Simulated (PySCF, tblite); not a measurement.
**C4H10GeOS: geometry, infrared bands and NMR shifts**

Aim: predict the infrared bands and NMR shifts of C4H10GeOS (`C=CCOC[S][GeH3]`).

The runs use tblite 0.8.0 and PySCF 2.14.0, with density-fitted response routines of our own; the level of theory stands in each step. All values are computed, except where a source is named. Atoms are numbered from 0 throughout.

### 1 The starting structure

17 atoms, charge 0, multiplicity 1; geometry from: force field or distance geometry start.

Bonds of the start (Å): C0–C1 1.34, C1–C2 1.50, C2–O3 1.38, O3–C4 1.37, C4–S5 1.80, S5–Ge6 2.22, C0–H7 1.10, C0–H8 1.09, C1–H9 1.08, C2–H10 1.12, C2–H11 1.10, C4–H12 1.11, C4–H13 1.12, Ge6–H14 1.55, Ge6–H15 1.56, Ge6–H16 1.57.

### 2 Geometry optimisation with GFN2-xTB

Job settings and geometry (Å):

```
{"job": {"kind": "relax", "xc": "GFN2-xTB", "basis": "xTB"}, "charge": 0, "multiplicity": 1}
C     -1.826500     1.524500     0.699900
C     -2.326300     0.643300    -0.182200
C     -1.537900    -0.585800    -0.529900
O     -0.371300    -0.479900     0.204800
C      0.486400    -1.535900     0.043100
S      1.951500    -1.252200     1.058400
Ge     2.998900     0.508600     0.196500
H     -2.471800     2.396500     0.905700
H     -0.858200     1.398700     1.183300
H     -3.297000     0.762500    -0.649000
H     -1.266000    -0.468900    -1.611600
H     -2.146400    -1.485500    -0.331200
H      0.775800    -1.702500    -1.012400
H      0.064700    -2.518900     0.371200
H      2.193700     1.118700    -0.977200
H      4.387700     0.083100    -0.376800
H      3.235500     1.605700     1.296300
```

Launch:

```
> OMP_NUM_THREADS=1 python probes_run.py task.json out
```

This one command runs all jobs of the session in turn.

The program printed:

```text
step      E/eV     max force
  0    -622.02616    1.606
  1    -622.14293    1.011
  2    -622.21647    0.815
  3    -622.25833    0.599
  4    -622.28792    0.421
  5    -622.30416    0.346
  6    -622.31571    0.232
  7    -622.32488    0.264
  8    -622.33399    0.256
  9    -622.34242    0.267
 10    -622.34964    0.262
 11    -622.35690    0.226
 12    -622.36639    0.285
 13    -622.37975    0.383
 14    -622.39563    0.370
 15    -622.40867    0.272
 16    -622.41680    0.229
 17    -622.42231    0.188
 18    -622.42802    0.228
 19    -622.43412    0.203
 20    -622.43854    0.166
 21    -622.44121    0.130
 22    -622.44313    0.101
 23    -622.44459    0.084
 24    -622.44541    0.052
 25    -622.44580    0.047
 26    -622.44610    0.050
 27    -622.44651    0.055
 28    -622.44704    0.054
 29    -622.44769    0.068
 30    -622.44851    0.083
 31    -622.44970    0.092
 32    -622.45136    0.106
 33    -622.45327    0.115
 34    -622.45505    0.121
 35    -622.45672    0.125
 36    -622.45877    0.123
 37    -622.46215    0.155
 38    -622.46714    0.209
 39    -622.47256    0.203
 40    -622.47792    0.170
 41    -622.48341    0.203
 42    -622.49042    0.269
 43    -622.49635    0.418
 44    -622.51294    0.385
 45    -622.53007    0.278
 46    -622.55130    0.338
 47    -622.56209    0.406
 48    -622.57128    0.358
 49    -622.58494    0.200
 50    -622.59169    0.155
 51    -622.59461    0.131
 52    -622.59933    0.124
 53    -622.60228    0.111
 54    -622.60456    0.130
 55    -622.60607    0.117
 56    -622.60726    0.098
 57    -622.60828    0.085
 58    -622.60917    0.089
 59    -622.61009    0.094
 60    -622.61121    0.088
 61    -622.61262    0.079
 62    -622.61399    0.097
 63    -622.61532    0.106
 64    -622.61628    0.074
 65    -622.61701    0.060
 66    -622.61771    0.058
 67    -622.61859    0.081
 68    -622.61964    0.102
 69    -622.62067    0.091
 70    -622.62156    0.077
 71    -622.62239    0.081
 72    -622.62327    0.080
 73    -622.62418    0.070
 74    -622.62492    0.063
 75    -622.62542    0.053
 76    -622.62577    0.040
 77    -622.62603    0.037
 78    -622.62619    0.030
 79    -622.62631    0.024
 80    -622.62642    0.034
 81    -622.62658    0.046
 82    -622.62678    0.050
 83    -622.62702    0.043
 84    -622.62729    0.046
 85    -622.62757    0.043
 86    -622.62791    0.060
 87    -622.62839    0.083
 88    -622.62897    0.081
 89    -622.62947    0.050
 90    -622.62976    0.052
 91    -622.62995    0.044
 92    -622.63017    0.039
 93    -622.63058    0.049
 94    -622.63107    0.043
 95    -622.63144    0.036
 96    -622.63165    0.037
 97    -622.63180    0.035
 98    -622.63199    0.033
 99    -622.63220    0.026
100    -622.63239    0.035
101    -622.63252    0.040
102    -622.63266    0.037
103    -622.63281    0.026
104    -622.63293    0.023
105    -622.63300    0.021
106    -622.63306    0.021
107    -622.63316    0.023
108    -622.63335    0.032
109    -622.63367    0.051
110    -622.63407    0.063
111    -622.63451    0.058
112    -622.63498    0.064
113    -622.63559    0.056
114    -622.63628    0.067
115    -622.63720    0.084
116    -622.63843    0.094
117    -622.64036    0.113
118    -622.64248    0.135
119    -622.64438    0.173
120    -622.64722    0.105
121    -622.64811    0.130
122    -622.64938    0.089
123    -622.65010    0.124
124    -622.65121    0.062
125    -622.65264    0.050
126    -622.65321    0.064
127    -622.65361    0.067
128    -622.65399    0.048
129    -622.65435    0.032
130    -622.65461    0.034
131    -622.65486    0.039
132    -622.65509    0.032
133    -622.65531    0.042
134    -622.65555    0.032
135    -622.65579    0.034
136    -622.65602    0.036
137    -622.65622    0.039
138    -622.65648    0.047
139    -622.65687    0.060
140    -622.65730    0.062
141    -622.65768    0.051
142    -622.65802    0.041
143    -622.65838    0.039
144    -622.65881    0.046
145    -622.65929    0.061
146    -622.65970    0.049
147    -622.66005    0.048
148    -622.66040    0.050
149    -622.66096    0.051
150    -622.66162    0.065
151    -622.66219    0.046
152    -622.66254    0.041
153    -622.66274    0.033
154    -622.66290    0.033
155    -622.66309    0.037
156    -622.66327    0.033
157    -622.66340    0.021
158    -622.66348    0.018
159    -622.66353    0.018
160    -622.66357    0.018
161    -622.66361    0.019
162    -622.66368    0.016
163    -622.66374    0.020
164    -622.66378    0.020
165    -622.66382    0.017
166    -622.66384    0.015
167    -622.66387    0.010
168    -622.66388    0.007
```

Hardware: 1 thread of Arm Neoverse V2, shared host.

The steps of the relaxation: (not every step is listed)

```
step  energy from step 0 (eV)  largest force (eV/Å)
   0                   0.0000                1.6058
   1                  -0.1168                1.0106
   2                  -0.1903                0.8150
   3                  -0.2322                0.5993
   4                  -0.2618                0.4213
   5                  -0.2780                0.3463
   6                  -0.2895                0.2315
   7                  -0.2987                0.2639
   8                  -0.3078                0.2555
  23                  -0.4184                0.0845
  38                  -0.4410                0.2093
  53                  -0.5761                0.1107
  68                  -0.5935                0.1016
  83                  -0.6009                0.0427
  98                  -0.6058                0.0327
 113                  -0.6094                0.0565
 128                  -0.6278                0.0479
 143                  -0.6322                0.0387
 158                  -0.6373                0.0181
 163                  -0.6376                0.0204
 164                  -0.6376                0.0201
 165                  -0.6377                0.0173
 166                  -0.6377                0.0153
 167                  -0.6377                0.0105
 168                  -0.6377                0.0067
```

Close pairs (by a distance rule), those that changed most:

```
   bond  before (Å)  after (Å)  change (Å)
Ge6–H16       1.571      1.498      -0.073
Ge6–H15       1.562      1.503      -0.059
Ge6–H14       1.549      1.498      -0.051
  C2–O3       1.383      1.412      +0.029
  C0–H7       1.104      1.076      -0.028
  C0–C1       1.343      1.318      -0.026
  O3–C4       1.370      1.395      +0.025
 C4–H13       1.119      1.099      -0.020
```

The end geometry stands in the next job.

### 3 Infrared spectrum with GFN2-xTB

Job settings and geometry (Å):

```
{"job": {"kind": "ir", "xc": "GFN2-xTB", "basis": "xTB"}, "charge": 0, "multiplicity": 1}
C     -1.378851     1.850180     0.252197
C     -2.014914     0.736262    -0.049583
C     -1.379684    -0.601961    -0.265212
O      0.021849    -0.561411    -0.100839
C      0.623339    -1.804075    -0.301297
S      2.410153    -1.611448    -0.053650
Ge     2.383669     0.549117     0.405382
H     -1.906530     2.777373     0.392924
H     -0.308322     1.874434     0.370587
H     -3.090491     0.716032    -0.166878
H     -1.618854    -0.957137    -1.282174
H     -1.811477    -1.326763     0.446102
H      0.452645    -2.174522    -1.321502
H      0.252940    -2.550514     0.414683
H      1.901305     1.371698    -0.750006
H      3.833790     0.865600     0.640209
H      1.622433     0.859166     1.658071
```

The program printed:

```text
mode    cm-1     km/mol
  1      42.0      9.63
  2      54.6      0.22
  3      99.7      3.66
  4     102.0      2.91
  5     137.0      0.59
  6     168.7      5.66
  7     283.5      0.61
  8     300.8      4.02
  9     346.0      5.22
 10     409.3     28.81
 11     503.7     62.27
 12     538.0     40.73
 13     557.6      2.01
 14     575.8     13.48
 15     745.2    447.03
 16     772.6     24.59
 17     837.6    140.32
 18     853.3    124.20
 19     899.4     20.20
 20     931.6      1.08
 21     964.7      5.11
 22     987.2     11.02
 23     987.6     20.52
 24    1021.1     25.31
 25    1097.4     91.99
 26    1128.8     48.87
 27    1176.0      5.40
 28    1216.3     11.09
 29    1268.3     26.27
 30    1281.6      3.91
 31    1338.7      4.96
 32    1392.4      1.75
 33    1464.0      8.25
 34    1480.6      0.38
 35    1724.7     12.59
 36    1934.4     59.21
 37    2023.1    455.42
 38    2024.0    453.58
 39    2814.4     46.63
 40    2854.4     45.09
 41    2862.2     28.90
 42    2895.7     34.49
 43    3058.3     33.46
 44    3104.1      9.93
 45    3135.9     42.96
```

The strongest bands and the atoms that carry them (share of the mass-weighted mode):

```
cm⁻¹  km/mol                         atoms
 504    62.3            H14 42 %, H16 42 %
 745   447.0  H15 31 %, H16 31 %, H14 31 %
 838   140.3  H14 43 %, H16 43 %, H15 13 %
 853   124.2  H15 52 %, H16 23 %, H14 23 %
1097    92.0              O3 46 %, C4 45 %
1934    59.2  H15 34 %, H16 33 %, H14 32 %
2023   455.4            H15 51 %, H16 47 %
2024   453.6  H14 66 %, H16 18 %, H15 14 %
```

### 4 NMR shieldings: PBE0/pcSseg-1

Same as in step 3 but for these lines:

```diff
@@ -1,2 +1,2 @@
-{"job": {"kind": "ir", "xc": "GFN2-xTB", "basis": "xTB"}, "charge": 0, "multiplicity": 1}
+{"job": {"kind": "nmr", "xc": "PBE0", "basis": "pcSseg-1"}, "charge": 0, "multiplicity": 1}
 C     -1.378851     1.850180     0.252197
```

Level: GIAO PBE0/pcSseg-1 NMR shielding, non-relativistic, gas phase.

The program printed:

```text
coarse grid: 64352 points
cycle   1  E = -2707.7789071097  dE =  1.364e-01  |g| = 1.007e+00  |ddm| = 3.748e+00
cycle   2  E = -2707.7113066854  dE =  6.760e-02  |g| = 1.143e+00  |ddm| = 1.328e+00
cycle   3  E = -2707.8777473493  dE = -1.664e-01  |g| = 1.677e-01  |ddm| = 8.524e-01
cycle   4  E = -2707.8819793848  dE = -4.232e-03  |g| = 6.900e-02  |ddm| = 1.397e-01
cycle   5  E = -2707.8827063104  dE = -7.269e-04  |g| = 9.616e-03  |ddm| = 5.375e-02
cycle   6  E = -2707.8827252630  dE = -1.895e-05  |g| = 4.111e-03  |ddm| = 1.099e-02
cycle   7  E = -2707.8827291496  dE = -3.887e-06  |g| = 1.003e-03  |ddm| = 3.593e-03
final grid: 134544 points
cycle   8  E = -2707.8827259634  dE =  2.365e-07  |g| = 1.525e-03  |ddm| = 2.957e-03
cycle   9  E = -2707.8827250332  dE =  9.302e-07  |g| = 2.487e-03  |ddm| = 3.240e-03
cycle  10  E = -2707.8827265349  dE = -1.502e-06  |g| = 1.404e-04  |ddm| = 1.945e-03
cycle  11  E = -2707.8827265403  dE = -5.401e-09  |g| = 3.142e-05  |ddm| = 1.668e-04
cycle  12  E = -2707.8827265404  dE = -1.382e-10  |g| = 6.495e-06  |ddm| = 2.337e-05
converged SCF energy = -2707.8827265404

GIAO shielding tensors (ppm)
atom      isotropic    diamagn.    paramagn.     s11        s22        s33       span
  0 C       65.109     255.888    -190.780    -47.255     67.767    174.813    222.068
  1 C       46.314     257.625    -211.311    -70.294     62.561    146.675    216.969
  2 C      110.579     245.192    -134.613     85.110     90.334    156.293     71.183
  3 O      280.538     404.302    -123.763    204.550    289.050    348.015    143.465
  4 C      116.389     244.103    -127.714     86.534    102.454    160.179     73.645
  5 S      639.652    1057.034    -417.382    356.912    602.119    959.924    603.013
  6 Ge    1516.185    2755.707   -1239.523   1370.225   1550.887   1627.442    257.216
  7 H       26.132      28.460      -2.327     24.505     25.093     28.798      4.293
  8 H       25.801      34.027      -8.227     22.624     26.008     28.770      6.146
  9 H       25.749      29.199      -3.450     23.973     25.988     27.287      3.314
 10 H       27.537      30.428      -2.891     23.360     26.121     33.129      9.769
 11 H       27.539      30.399      -2.860     23.356     26.124     33.138      9.782
 12 H       27.215      29.600      -2.385     21.509     27.102     33.034     11.525
 13 H       27.225      29.578      -2.353     21.518     27.124     33.033     11.515
 14 H       26.962      29.980      -3.018     20.570     22.519     37.797     17.228
 15 H       27.635      28.386      -0.752     20.968     22.059     39.877     18.909
 16 H       26.959      29.967      -3.007     20.556     22.538     37.784     17.228
```

Wall time 48 s (1 thread of Arm Neoverse V2, shared host); peak memory 0.88 GiB.

Shifts follow as δ = σ(reference) − σ, with reference shieldings (ppm) from runs at the same level and on the same kind of geometry: 1H TMS 31.72, 13C TMS 186.9, 17O H2O 336.1, 33S CS2 504, 73Ge GeMe4 1331. The references are single molecules in the gas phase, so shifts against H2O, NH3, PH3, H3PO4 or CFCl3 are not on the usual liquid scales and can be off by tens of ppm. Atoms listed in one row are averaged.

```
        atoms                                 environment  σ (ppm)  δ (ppm)
           C1                                   alkene CH     46.3    140.6
           C0                        terminal =CH2 carbon     65.1    121.8
           C2                 allylic sp3 CH2 bonded to O    110.6     76.3
           C4                   sp3 CH2 bonded to O and S    116.4     70.5
           H9                    hydrogen on an alkene CH    25.75     5.97
           H8          hydrogen on a terminal =CH2 carbon    25.80     5.92
           H7          hydrogen on a terminal =CH2 carbon    26.13     5.58
H14, H15, H16         hydrogen on a germanium bonded to S    27.19     4.53
     H12, H13    hydrogen on an sp3 CH2 bonded to O and S    27.22     4.50
     H10, H11  hydrogen on an allylic sp3 CH2 bonded to O    27.54     4.18
           O3                                ether oxygen    280.5     55.5
           S5                      sulfur bonded to C, Ge      640     -136
          Ge6                  germanium bonded to S, 3 H     1516     -185
```

Charges from the same density, by scheme (e):

```
atoms  Mulliken    IAO  Hirshfeld  ESP fit
   C0     -0.13  -0.31      -0.10    -0.61
   C1     -0.29  -0.14      -0.05     0.04
   C2      0.12  -0.05       0.01    -0.14
   O3     -0.56  -0.37      -0.10    -0.07
   C4      0.01  -0.13       0.00    -0.03
   S5     -0.25  -0.17      -0.12    -0.27
  Ge6      0.20   0.46       0.27     0.14
```

Mayer bond orders: C0–C1 2.00, C1–C2 1.06, C2–O3 0.89, O3–C4 0.92, C4–S5 0.97, S5–Ge6 0.96.

The fields below are evaluated on a grid from the run's orbitals.

Frontier orbitals at PBE0/pcSseg-1, with the share of their density that lies nearest to each atom:

```
orbital  energy (eV)                                                 lies on
   HOMO        -6.71                                                 S5 75 %
   LUMO         0.21  C0, C1 about 30 % each; H7, H8 about 10 % each; H9 8 %
```

ELF in a plane through or near 11 of the atoms.

Values, 10 rows by 14 columns:
```
0.00 0.00 0.00 0.00 0.00 0.00 0.00 0.00 0.00 0.00 0.00 0.00 0.00 0.00
0.00 0.00 0.00 0.00 0.00 0.00 0.00 0.00 0.00 0.03 0.01 0.00 0.00 0.00
0.00 0.00 0.73 0.85 0.10 0.05 0.01 0.27 0.16 0.97 0.99 0.07 0.00 0.00
0.00 0.06 1.00 1.00 0.20 0.26 0.05 0.97 0.98 0.82 0.88 0.02 0.00 0.00
0.00 0.01 0.38 0.50 0.49 0.25 0.07 0.05 0.26 0.54 0.65 0.70 0.00 0.00
0.00 0.00 0.07 0.58 0.76 0.29 0.79 0.67 0.60 0.67 0.99 0.99 0.01 0.00
0.00 0.00 0.51 0.78 0.60 0.91 0.60 0.45 0.28 0.27 0.02 0.06 0.00 0.00
0.00 0.00 0.31 0.74 0.48 0.28 0.68 0.05 0.15 0.06 0.00 0.00 0.00 0.00
0.00 0.00 0.00 0.03 0.01 0.01 0.04 0.01 0.00 0.00 0.00 0.00 0.00 0.00
0.00 0.00 0.00 0.00 0.00 0.00 0.00 0.00 0.00 0.00 0.00 0.00 0.00 0.00
```
The map spans 12.4 Å across and 9.9 Å up, centred on the molecule. Atoms in the plane (x, y in Å): C0 (1.7, 1.5), C1 (2.1, 0.3), C2 (1.2, -0.9), O3 (-0.1, -0.6), C4 (-1.0, -1.7), S5 (-2.7, -1.1), Ge6 (-2.2, 1.1), H7 (2.4, 2.3), H8 (0.7, 1.8), H9 (3.2, 0.0), H15 (-3.6, 1.7).

log10 of the density (e/Å³) in the same plane.

Ten even steps from '0' (-4.0) to '9' (1.9):
```
0000000000000000000000000000
0000000000000000000000000000
0000011111110001122211000000
0001222222222222334432100000
0012344433332334455543210000
0023455555543456667754210000
0123566666654457777654210000
0123566699754456687654320000
0012455689755445577665431000
0012345666655665579776531000
0012345666557876677666531000
0012456786667877876555431000
0013456897677666765433210000
0012456666687655555321100000
0002345555566544444321000000
0001233333455433332210000000
0000122222333322211000000000
0000000011122211000000000000
0000000000011000000000000000
0000000000000000000000000000
```
The map spans 12.4 Å across and 9.9 Å up, centred on the molecule. Atoms in the plane (x, y in Å): C0 (1.7, 1.5), C1 (2.1, 0.3), C2 (1.2, -0.9), O3 (-0.1, -0.6), C4 (-1.0, -1.7), S5 (-2.7, -1.1), Ge6 (-2.2, 1.1), H7 (2.4, 2.3), H8 (0.7, 1.8), H9 (3.2, 0.0), H15 (-3.6, 1.7).

On the surface of density 0.002 e/bohr³ the electrostatic potential runs from -1.01 V near S5 to 1.08 V near H9.

### 5 Summary of results

| quantity | value |
| --- | --- |
| strongest single infrared mode (GFN2-xTB) | 2023 cm⁻¹, 455 km/mol |
| zero-point energy (GFN2-xTB) | 77.8 kcal/mol |
| 13C shifts against TMS (PBE0/pcSseg-1) | 140.6, 121.8, 76.3, 70.5 ppm |
| 1H shifts against TMS (PBE0/pcSseg-1, means over atoms taken as alike) | 5.97, 5.92, 5.58, 4.53, 4.50, 4.18 ppm |
| 17O shifts against H2O (PBE0/pcSseg-1) | 55.5 ppm |
| 33S shifts against CS2 (PBE0/pcSseg-1) | -136 ppm |
| 73Ge shifts against GeMe4 (PBE0/pcSseg-1) | -185 ppm |
| surface potential, least and greatest | -1.01 V and 1.08 V |

Over 168 steps the energy fell by 0.638 eV; of the close pairs, Ge6–H16 changed most, 1.571 to 1.498 Å. No mode is imaginary among the 45: a minimum at this level. Unscaled tight-binding wavenumbers are off by several per cent, some by more. Its intensities can rank the bands wrongly. C1 (alkene CH) lies farthest downfield among carbon, at 140.6 ppm; the olefinic region. The most deshielded hydrogen is H9 (hydrogen on an alkene CH), at 5.97 ppm: attached to an sp2 carbon and in the plane of the double bond. At PBE0/pcSseg-1: The largest span, 603 ppm, is at S5, where the paramagnetic term is -417 ppm. Spin-orbit coupling is left out, which matters for shieldings and couplings at and beside the heavy atoms.
